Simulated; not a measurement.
# CH3ClF2Sn: the cost of one run

Computed with an electronic-structure code through its Python package. Level of theory: Hartree-Fock/def2-SVPD.

## 1. Starting point

Bond lengths: C1–Sn2 2.113 Å, Sn2–F3 1.915 Å, Sn2–F4 1.930 Å, Sn2–Cl5 2.351 Å, C1–H6 1.069 Å, C1–H7 1.109 Å, C1–H8 1.161 Å. Angles: C1–Sn2–F3 107.6°, C1–Sn2–F4 112.4°, C1–Sn2–Cl5 110.7°, F3–Sn2–F4 108.0°, F3–Sn2–Cl5 110.0°, F4–Sn2–Cl5 108.2°, Sn2–C1–H6 112.6°, Sn2–C1–H7 110.4°, Sn2–C1–H8 106.4°, H6–C1–H7 112.7°, H6–C1–H8 107.9°, H7–C1–H8 106.4°.

The script holds or builds the structure itself.

## 2. The script

ip_ch3clf2sn.py

```python
"""Removing and adding an electron on CH3ClF2Sn at fixed geometry."""

import dft as az

params = {
    "basis": "def2-SVPD",
    "functional": "HF",
}


def single_point(molecule, charge=0, unpaired=0):
    calc = (
        molecule.calculation()
        .basis(gaussian=params["basis"])
        .functional(params["functional"])
        .accuracy("medium")
    )
    if charge:
        calc = calc.charge(charge)
    if unpaired:
        calc = calc.spin("collinear", total=unpaired)
    return calc.run(threads=1, pin="off").report["free_energy_ev"]


def main() -> None:
    mol = (
        az.Crystal.molecule()
        .atom("C", (-0.9599, -0.26, 0.6241))
        .atom("Sn", (0.7848, 0.073, -0.5201))
        .atom("F", (2.1427, -1.1045, 0.1404))
        .atom("F", (0.5209, -0.3125, -2.3932))
        .atom("Cl", (1.4917, 2.3066, -0.3246))
        .atom("H", (-1.3406, -1.2531, 0.5123))
        .atom("H", (-0.7862, 0.0158, 1.684))
        .atom("H", (-1.7613, 0.4776, 0.2212))
    )

    # total-energy differences at one geometry
    parent = single_point(mol, 0, 0)
    cation = single_point(mol, 1, 1)
    print(f"E(N)   = {parent:.5f} eV")
    print(f"E(N-1) = {cation:.5f} eV  (1 unpaired)")
    print(f"vertical ionisation energy {cation - parent:.3f} eV")
    anion = single_point(mol, -1, 1)
    print(f"E(N+1) = {anion:.5f} eV  (1 unpaired)")
    print(f"vertical electron affinity {parent - anion:.3f} eV" + ("" if anion < parent else " (unbound in this basis)"))
    print(f"fundamental gap IP - EA = {cation + anion - 2 * parent:.3f} eV")


if __name__ == "__main__":
    main()
```

## 3. Launch

On the command line:

```bash
> python ip_ch3clf2sn.py
```

Q: Estimate wall time and peak memory on 1 thread of Arm Neoverse V1, shared host.

About 61 s, with a peak of 0.59 GiB.
